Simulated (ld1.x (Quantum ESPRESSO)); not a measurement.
**A TM potential for francium, from input to tests**

Aim: build the potential from the settings below, then test how well it stands in for the atom: other configurations, scattering, ghost states and the plane-wave cutoff that it needs.

The numbers are computed with ld1.x (Quantum ESPRESSO) 7.5 (PBE, scalar-relativistic, spin-unpolarised reference atom).

### Step 1. The design

The settings as typed:

| Item | Value |
| --- | --- |
| element | francium (Fr, Z = 87) |
| type | norm-conserving Troullier–Martins (Kleinman–Bylander form) |
| frozen core | [Rn] |
| valence charge | 1 |
| reference configuration | 6d0 7s0.75 7p0.25 |
| partial waves | 7s (bound): rc 3.75 bohr; 6d (bound, empty): rc 4.20 bohr; 5f channel at -0.2 Ry: rc 3.80 bohr; 7p (bound): rc 3.90 bohr |
| local potential | the p channel |
| core correction | a·sin(br)/r model core, default radius (core density twice the valence density) |

### Step 2. Generation

Fr.in reads:

```
 &input
   title='Fr', zed=87., rel=1, dft='PBE', iswitch=3,
   config='[Rn] 5f-2 6d0 7s0.75 7p0.25',
   nld=4, rlderiv=4.55, eminld=-2.0, emaxld=5.0, deld=0.02
 /
 &inputp
   pseudotype=2, tm=.true., lloc=1,
   nlcc=.true.,
   file_pseudopw='Fr.UPF', file_wfcaegen='ae.wfc', file_wfcncgen='nc.wfc', file_beta='beta', file_chi='chi'
 /
4
7S  1  0   0.75   0.00  3.75  3.75  0.0
6D  3  2   0.00   0.00  4.20  4.20  0.0
5F  4  3  -2.00  -0.20  3.80  3.80  0.0
7P  2  1   0.25   0.00  3.90  3.90  0.0
 &test
   configts(1)='6d0 7s0.75 7p0.25'
 /
```

Launch:

```
$ ld1.x < Fr.in > Fr.out
```

Output in Fr.out (without the banner and most projector matrices):

```text
     Program LD1 v.7.5
     --------------------------- All-electron run ----------------------------

     Fr
     scalar relativistic calculation

     atomic number is 87.00
     dft =PBE   lsd =0 sic =0 latt =0  beta=0.20 tr2=1.0E-14
     Exchange-correlation= PBE
                           (   1   4   3   4   0   0   0)
     mesh =1287 r(mesh) = 100.39294 a.u. xmin = -7.00 dx = 0.01250
     1 Ry =  13.60569312 eV, c = 137.03599908

     n l     nl                  e(Ry)          e(Ha)          e(eV)
     1 0     1S 1( 2.00)     -7454.2844     -3727.1422   -101420.7057
     2 0     2S 1( 2.00)     -1363.6735      -681.8367    -18553.7228
     2 1     2P 1( 6.00)     -1152.1512      -576.0756    -15675.8152
     3 0     3S 1( 2.00)      -336.3990      -168.1995     -4576.9418
     3 1     3P 1( 6.00)      -276.8147      -138.4073     -3766.2556
     4 0     4S 1( 2.00)       -81.4118       -40.7059     -1107.6634
     4 1     4P 1( 6.00)       -61.9191       -30.9595      -842.4522
     3 2     3D 1(10.00)      -220.8003      -110.4001     -3004.1408
     5 0     5S 1( 2.00)       -16.3296        -8.1648      -222.1753
     5 1     5P 1( 6.00)       -10.5789        -5.2895      -143.9336
     4 2     4D 1(10.00)       -40.8477       -20.4238      -555.7611
     6 0     6S 1( 2.00)        -2.1201        -1.0600       -28.8450
     5 2     5D 1(10.00)        -4.2636        -2.1318       -58.0093
     4 3     4F 1(14.00)       -17.9752        -8.9876      -244.5647
     6 1     6P 1( 6.00)        -0.9251        -0.4625       -12.5860
     6 2     6D 1( 0.00)        -0.0322        -0.0161        -0.4386
     7 0     7S 1( 0.75)        -0.1751        -0.0875        -2.3823
     7 1     7P 1( 0.25)        -0.0586        -0.0293        -0.7975

     final scf error:  2.5E-15 reached in  26 iterations

     Etot =  -48517.179737 Ry,  -24258.589869 Ha, -660109.858701 eV

     Ekin =   55907.737145 Ry,   27953.868573 Ha,  760663.514798 eV
     Encl = -121917.222955 Ry,  -60958.611477 Ha,-1658768.321927 eV
     Eh   =   18348.033303 Ry,    9174.016651 Ha,  249637.710526 eV
     Exc  =    -855.727231 Ry,    -427.863615 Ha,  -11642.762098 eV

     normalization and overlap integrals

     s(1S/1S) =  1.000000  <r> =   0.0148  <r2> =    0.0003  r(max) =   0.0090
     s(2S/2S) =  1.000000  <r> =   0.0622  <r2> =    0.0046  r(max) =   0.0528
     s(2P/2P) =  1.000000  <r> =   0.0572  <r2> =    0.0040  r(max) =   0.0443
     s(3S/3S) =  1.000000  <r> =   0.1604  <r2> =    0.0295  r(max) =   0.1491
     s(3P/3P) =  1.000000  <r> =   0.1635  <r2> =    0.0310  r(max) =   0.1491
     s(4S/4S) =  1.000000  <r> =   0.3501  <r2> =    0.1382  r(max) =   0.3317
     s(4P/4P) =  1.000000  <r> =   0.3751  <r2> =    0.1597  r(max) =   0.3531
     s(3D/3D) =  1.000000  <r> =   0.1484  <r2> =    0.0258  r(max) =   0.1220
     s(5S/5S) =  1.000000  <r> =   0.7497  <r2> =    0.6284  r(max) =   0.7023
     s(5P/5P) =  1.000000  <r> =   0.8475  <r2> =    0.8070  r(max) =   0.7859
     s(4D/4D) =  1.000000  <r> =   0.3914  <r2> =    0.1764  r(max) =   0.3576
     s(6S/6S) =  1.000000  <r> =   1.7619  <r2> =    3.4815  r(max) =   1.5826
     s(5D/5D) =  1.000000  <r> =   1.0341  <r2> =    1.2213  r(max) =   0.9018
     s(4F/4F) =  1.000000  <r> =   0.3972  <r2> =    0.1863  r(max) =   0.3156
     s(6P/6P) =  1.000000  <r> =   2.2554  <r2> =    5.7754  r(max) =   1.9330
     s(6D/6D) =  1.000000  <r> =   7.0276  <r2> =   63.3625  r(max) =   4.3562
     s(7S/7S) =  1.000000  <r> =   5.4782  <r2> =   34.2883  r(max) =   4.5226
     s(7P/7P) =  1.000000  <r> =   8.5526  <r2> =   83.9191  r(max) =   7.0929

     ------------------------ End of All-electron run ------------------------

     --------------------- Generating NC pseudopotential ---------------------

      Generating local pot.: lloc=1, matching radius rcloc =   3.9000

      Computing core charge for nlcc:

       r > 4.04 : true rho core
       r < 4.04 : rho core = a sin(br)/r    a=   0.22  b=   0.69

      Integrated core pseudo-charge :   1.56

      Wfc   7S  rcut= 3.797  Using Troullier-Martins method

      Wfc   6D  rcut= 4.196  Using Troullier-Martins method

      Wfc   5F  rcut= 3.797  Using Troullier-Martins method

     ------------------- End of pseudopotential generation -------------------

     [... the all-electron block is printed once more ...]


     Computing logarithmic derivative in   4.55107
     Computing logarithmic derivative in   4.55107
     Computing the partial wave expansion
     R is outside the sphere for l=    0 j= 0.00
       no projector for channel:   1
     R is outside the sphere for l=    2 j= 0.00
     R is outside the sphere for l=    3 j= 0.00

     ---------------------- Testing the pseudopotential ----------------------

     Fr
     scalar relativistic calculation

     atomic number is 87.00   valence charge is  1.00
     dft =PBE   lsd =0 sic =0 latt =0  beta=0.20 tr2=1.0E-14
     mesh =1287 r(mesh) = 100.39294 xmin = -7.00 dx = 0.01250

     n l     nl             e AE (Ry)        e PS (Ry)    De AE-PS (Ry)
     3 2     6D   1( 0.00)       -0.03224       -0.03224       -0.00000
     1 0     7S   1( 0.75)       -0.17509       -0.17509        0.00000
     2 1     7P   1( 0.25)       -0.05861       -0.05882        0.00021

     eps = 1.2E-16  iter = 10

     Etot =  -48517.179737 Ry,  -24258.589869 Ha, -660109.858701 eV
     Etotps =    -0.772390 Ry,      -0.386195 Ha,     -10.508903 eV

     Ekin =       0.102647 Ry,       0.051324 Ha,       1.396587 eV
     Encl =      -0.134891 Ry,      -0.067446 Ha,      -1.835287 eV
     Ehrt =       0.145381 Ry,       0.072691 Ha,       1.978014 eV
     Ecxc =      -0.700817 Ry,      -0.350408 Ha,      -9.535095 eV
     (Ecc =      -0.504907 Ry,      -0.252453 Ha,      -6.869608 eV)
     Epseu=      -0.184711 Ry,      -0.092356 Ha,      -2.513122 eV

     ---------------------- End of pseudopotential test ----------------------
```

Run time: 2.4 s. Hardware: 1 thread of Intel Xeon 6975P-C, shared host. This counts the later configuration tests of the new file too.

Partial waves on a coarse radial grid (AE all-electron, PS pseudo):

| r (bohr) | 7s AE | 7s PS | 6d AE | 6d PS |
| --- | --- | --- | --- | --- |
| 0.210 | -0.0496 | 0.0106 | 0.0397 | 0.0005 |
| 0.420 | 0.0308 | 0.0216 | 0.0256 | 0.0041 |
| 0.630 | 0.1314 | 0.0331 | -0.0934 | 0.0132 |
| 0.840 | 0.0150 | 0.0455 | -0.1220 | 0.0296 |
| 1.050 | -0.1284 | 0.0592 | -0.0795 | 0.0537 |
| 1.260 | -0.2067 | 0.0745 | -0.0091 | 0.0848 |
| 1.470 | -0.2132 | 0.0920 | 0.0643 | 0.1208 |
| 1.680 | -0.1683 | 0.1122 | 0.1302 | 0.1594 |
| 1.890 | -0.0941 | 0.1356 | 0.1855 | 0.1976 |
| 2.100 | -0.0075 | 0.1629 | 0.2298 | 0.2332 |
| 2.310 | 0.0801 | 0.1945 | 0.2645 | 0.2642 |
| 2.520 | 0.1622 | 0.2305 | 0.2911 | 0.2899 |
| 2.730 | 0.2349 | 0.2701 | 0.3110 | 0.3100 |
| 2.940 | 0.2970 | 0.3117 | 0.3256 | 0.3252 |
| 3.150 | 0.3483 | 0.3527 | 0.3363 | 0.3362 |
| 3.360 | 0.3893 | 0.3901 | 0.3439 | 0.3439 |
| 3.570 | 0.4211 | 0.4211 | 0.3491 | 0.3491 |
| 3.780 | 0.4445 | 0.4445 | 0.3526 | 0.3526 |
| 3.990 | 0.4609 | 0.4609 | 0.3546 | 0.3546 |
| 4.200 | 0.4710 | 0.4710 | 0.3556 | 0.3556 |
| 4.410 | 0.4760 | 0.4760 | 0.3557 | 0.3557 |
| 4.620 | 0.4765 | 0.4765 | 0.3551 | 0.3551 |
| 4.830 | 0.4734 | 0.4734 | 0.3541 | 0.3541 |
| 5.040 | 0.4674 | 0.4674 | 0.3526 | 0.3526 |
| 5.250 | 0.4590 | 0.4590 | 0.3507 | 0.3507 |
| 5.460 | 0.4486 | 0.4486 | 0.3485 | 0.3485 |

### Step 3. Testing the new file in other configurations

Fr.test.in reads:

```
 &input
   title='Fr', zed=87., rel=1, dft='PBE', iswitch=2,
   config='[Rn] 5f-2 6d0 7s0.75 7p0.25'
 /
 &test
   file_pseudo='Fr.UPF', nconf=6,
   configts(1)='6d0 7s0.75 7p0.25',
   configts(2)='6d0 7s1 7p0',
   configts(3)='6d0 7s0.5 7p0',
   configts(4)='6d0 7s0 7p1',
   configts(5)='6d1 7s0 7p0',
   configts(6)='6d0.5 7s0.5 7p0'
 /
```

Launch:

```
$ ld1.x < Fr.test.in > Fr.test.out
```

Fr.test.out, the pseudopotential blocks:

```text
     ---------------------- Testing the pseudopotential ----------------------

     Fr
     scalar relativistic calculation

     atomic number is 87.00   valence charge is  1.00
     dft =PBE   lsd =0 sic =0 latt =0  beta=0.20 tr2=1.0E-14
     mesh =1287 r(mesh) = 100.39294 xmin = -7.00 dx = 0.01250

     n l     nl             e AE (Ry)        e PS (Ry)    De AE-PS (Ry)
     3 2     6D   1( 0.00)       -0.03224       -0.03224       -0.00000
     1 0     7S   1( 0.75)       -0.17509       -0.17509        0.00000
     2 1     7P   1( 0.25)       -0.05861       -0.05882        0.00021

     eps = 1.2E-16  iter = 10

     Etot =  -48517.179737 Ry,  -24258.589869 Ha, -660109.858700 eV
     Etotps =    -0.772390 Ry,      -0.386195 Ha,     -10.508903 eV

     Ekin =       0.102647 Ry,       0.051324 Ha,       1.396587 eV
     Encl =      -0.134891 Ry,      -0.067446 Ha,      -1.835287 eV
     Ehrt =       0.145381 Ry,       0.072691 Ha,       1.978014 eV
     Ecxc =      -0.700817 Ry,      -0.350408 Ha,      -9.535095 eV
     (Ecc =      -0.504907 Ry,      -0.252453 Ha,      -6.869608 eV)
     Epseu=      -0.184711 Ry,      -0.092356 Ha,      -2.513122 eV

     ---------------------- End of pseudopotential test ----------------------

     ---------------------- Testing the pseudopotential ----------------------

     Fr
     [...]
     n l     nl             e AE (Ry)        e PS (Ry)    De AE-PS (Ry)
     3 2     6D   1( 0.00)       -0.01618       -0.01582       -0.00036
     1 0     7S   1( 1.00)       -0.15944       -0.15914       -0.00030
     2 1     7P   1( 0.00)       -0.04450       -0.04453        0.00003

     eps = 7.8E-15  iter =  5

     Etot =  -48517.208602 Ry,  -24258.604301 Ha, -660110.251427 eV
     Etotps =    -0.801183 Ry,      -0.400592 Ha,     -10.900652 eV
     dEtot_ae =      -0.028865 Ry
     dEtot_ps =      -0.028793 Ry,   Delta E=      -0.000072 Ry

     [...]
     ---------------------- End of pseudopotential test ----------------------

     ---------------------- Testing the pseudopotential ----------------------

     Fr
     [...]
     n l     nl             e AE (Ry)        e PS (Ry)    De AE-PS (Ry)
     3 2     6D   1( 0.00)       -0.14647       -0.14672        0.00024
     1 0     7S   1( 0.50)       -0.29443       -0.29427       -0.00017
     2 1     7P   1( 0.00)       -0.14746       -0.15095        0.00350

     eps = 5.3E-16  iter =  4

     Etot =  -48517.095869 Ry,  -24258.547934 Ha, -660108.717608 eV
     Etotps =    -0.688549 Ry,      -0.344275 Ha,      -9.368188 eV
     dEtot_ae =       0.083869 Ry
     dEtot_ps =       0.083841 Ry,   Delta E=       0.000028 Ry

     [...]
     ---------------------- End of pseudopotential test ----------------------

     ---------------------- Testing the pseudopotential ----------------------

     Fr
     [...]
     n l     nl             e AE (Ry)        e PS (Ry)    De AE-PS (Ry)
     3 2     6D   1( 0.00)       -0.07445       -0.06745       -0.00700  !
     1 0     7S   1( 0.00)       -0.21564       -0.20796       -0.00767  !
     2 1     7P   1( 1.00)       -0.09354       -0.09121       -0.00232

     eps = 7.4E-15  iter = 31

     Etot =  -48517.090508 Ry,  -24258.545254 Ha, -660108.644678 eV
     Etotps =    -0.684513 Ry,      -0.342256 Ha,      -9.313273 eV
     dEtot_ae =       0.089229 Ry
     dEtot_ps =       0.087877 Ry,   Delta E=       0.001352 Ry

     [...]
     ---------------------- End of pseudopotential test ----------------------

     ---------------------- Testing the pseudopotential ----------------------

     Fr
     [...]
     n l     nl             e AE (Ry)        e PS (Ry)    De AE-PS (Ry)
     3 2     6D   1( 1.00)       -0.04481       -0.04450       -0.00030
     1 0     7S   1( 0.00)       -0.18510       -0.18402       -0.00108
     2 1     7P   1( 0.00)       -0.07113       -0.07103       -0.00010

     eps = 4.1E-15  iter = 11

     Etot =  -48517.067018 Ry,  -24258.533509 Ha, -660108.325081 eV
     Etotps =    -0.659786 Ry,      -0.329893 Ha,      -8.976847 eV
     dEtot_ae =       0.112719 Ry
     dEtot_ps =       0.112604 Ry,   Delta E=       0.000115 Ry

     [...]
     ---------------------- End of pseudopotential test ----------------------

     ---------------------- Testing the pseudopotential ----------------------

     Fr
     [...]
     n l     nl             e AE (Ry)        e PS (Ry)    De AE-PS (Ry)
     3 2     6D   1( 0.50)       -0.03218       -0.03185       -0.00033
     1 0     7S   1( 0.50)       -0.17401       -0.17341       -0.00060
     2 1     7P   1( 0.00)       -0.05901       -0.05901       -0.00001

     eps = 4.8E-15  iter =  7

     Etot =  -48517.137554 Ry,  -24258.568777 Ha, -660109.284763 eV
     Etotps =    -0.730115 Ry,      -0.365057 Ha,      -9.933720 eV
     dEtot_ae =       0.042184 Ry
     dEtot_ps =       0.042275 Ry,   Delta E=      -0.000092 Ry

     [...]
     ---------------------- End of pseudopotential test ----------------------
```

Excitation and ionisation energies from 6d0 7s0.75 7p0.25, with the error of the potential.

| valence configuration | charge | ΔE all-electron (eV) | error AE − PS (meV) |
| --- | --- | --- | --- |
| 6d0 7s1 7p0 | 0 | -0.393 | -1.0 |
| 6d0 7s0.5 7p0 | +0.5 | 1.141 | +0.4 |
| 6d0 7s0 7p1 | 0 | 1.214 | +18 |
| 6d1 7s0 7p0 | 0 | 1.534 | +1.6 |
| 6d0.5 7s0.5 7p0 | 0 | 0.574 | -1.3 |

### Step 4. Logarithmic derivatives

Taken from the files of the generation run. The phase is arctan(r·u′/u) with u = r·R, unwrapped, with energies in Ry. A pole is an energy at which the radial function vanishes at the test radius. The pseudo phase is shifted by a multiple of π to meet the all-electron one at the reference energy. Levels narrower than the energy grid can be missing from the poles. The last column is the largest difference on the grid between −1 and +1 Ry.

```tsv
channel	radius (bohr)	reference (Ry)	poles AE	poles PS	window around the reference with phases within 0.05 rad (Ry)	largest difference near zero (rad)
s	4.55	-0.18	0.65, 3.83	0.65, 3.21	below 1.9	0.001
p	4.55	-0.06	-0.88, 1.43, 4.88	0.06, 2.46	-0.5 to 0.0	2.842
d	4.55	-0.03	0.40, 2.77	0.45, 3.44	below 0.7	0.088
f	4.55	-0.20	0.67, 2.12, 4.91	1.10	below 0.2	0.540
```

Phases (rad) along the scan:

| E (Ry) | p AE | p PS | d AE | d PS |
| --- | --- | --- | --- | --- |
| -2.00 | 1.401 | -1.734 | 1.413 | 1.414 |
| -1.52 | 1.364 | -1.758 | 1.388 | 1.390 |
| -1.04 | 1.152 | -1.796 | 1.346 | 1.349 |
| -0.56 | -1.811 | -1.866 | 1.247 | 1.252 |
| -0.08 | -2.050 | -2.051 | 0.396 | 0.397 |
| 0.40 | -3.712 | -5.832 | -1.569 | -1.544 |
| 0.88 | -4.548 | -7.339 | -1.816 | -1.728 |
| 1.36 | -4.699 | -7.669 | -2.888 | -1.944 |
| 1.84 | -4.787 | -7.779 | -4.462 | -3.173 |
| 2.32 | -4.900 | -7.840 | -4.640 | -4.404 |
| 2.80 | -5.353 | -7.888 | -4.717 | -4.598 |
| 3.28 | -7.451 | -7.950 | -4.778 | -4.686 |
| 3.76 | -7.719 | -8.151 | -4.866 | -4.775 |
| 4.24 | -7.798 | -10.727 | -5.182 | -5.506 |
| 4.72 | -7.842 | -10.949 | -7.386 | -7.719 |

### Step 5. Plane-wave convergence, by spherical Bessel functions

This step uses the generator's waves and projectors in a separate script. Basis: spherical Bessel functions vanishing at 20 bohr, q² up to the cutoff; potential fixed at the reference.

All-electron valence levels (Ry): 7s -0.1751, 6d -0.0322, 7p -0.0586. The lowest levels of each channel (Ry) by cutoff; the last column sums, over occupied levels, occupation times the distance from the level at 400 Ry. A positive value at high cutoff is not a bound level.

| cutoff (Ry) | s #1 | s #2 | d #1 | f #1 | p #1 | Σ f·Δε (mRy) |
| --- | --- | --- | --- | --- | --- | --- |
| 6 | -3.0715 | -0.1749 | -0.0310 | 0.0629 | -0.0560 | 0.6 |
| 8 | -3.3828 | -0.1749 | -0.0314 | 0.0628 | -0.0561 | 0.5 |
| 10 | -3.4919 | -0.1750 | -0.0314 | 0.0628 | -0.0562 | 0.4 |
| 400 | -3.5876 | -0.1751 | -0.0314 | 0.0628 | -0.0577 | 0.0 |

The sum stays within 10 mRy from 6 Ry or less and within 1 mRy from 6 Ry or less. The sum leaves out empty levels, which can need more. Ghost test: ghost state, bound below the all-electron valence or empty levels of the same l: s at -48.8 eV.

### Step 6. Outcome

| quantity | value |
| --- | --- |
| cutoffs for 10 and 1 mRy, occupied levels | 6 Ry or less and 6 Ry or less |
| bound ghosts | s at -48.81 eV |
| largest test error (AE − PS) | +18 meV, for 6d0 7s0 7p1 |
| largest phase difference near zero energy, channels read | 2.842 rad |

**Reading.** A bound ghost (s) makes it unfit for use: electrons can fall into a state that the atom doesn't have. By total energies transferability is good: the largest error is 18 meV on 1.2 eV, for 6d0 7s0 7p1. Atomic tests can pass in spite of a ghost, since they solve only for the levels asked. The potential is soft on the atom at that tolerance: the looser tolerance needs 6 Ry or less. The slowest occupied level is 7p: taken alone it needs 15 Ry to come within 1 mRy, against 6 Ry or less for 7s. Of the channels read, p scatters worst near zero energy, by up to 2.84 rad. A step near π is an extra or missing state, not a misfit of shape. The pseudo curves have a pole with no partner nearby in the atom's: p at 0.06 Ry. At positive energy that is a spurious or a displaced resonance. All of this concerns the isolated atom, not yet a solid.
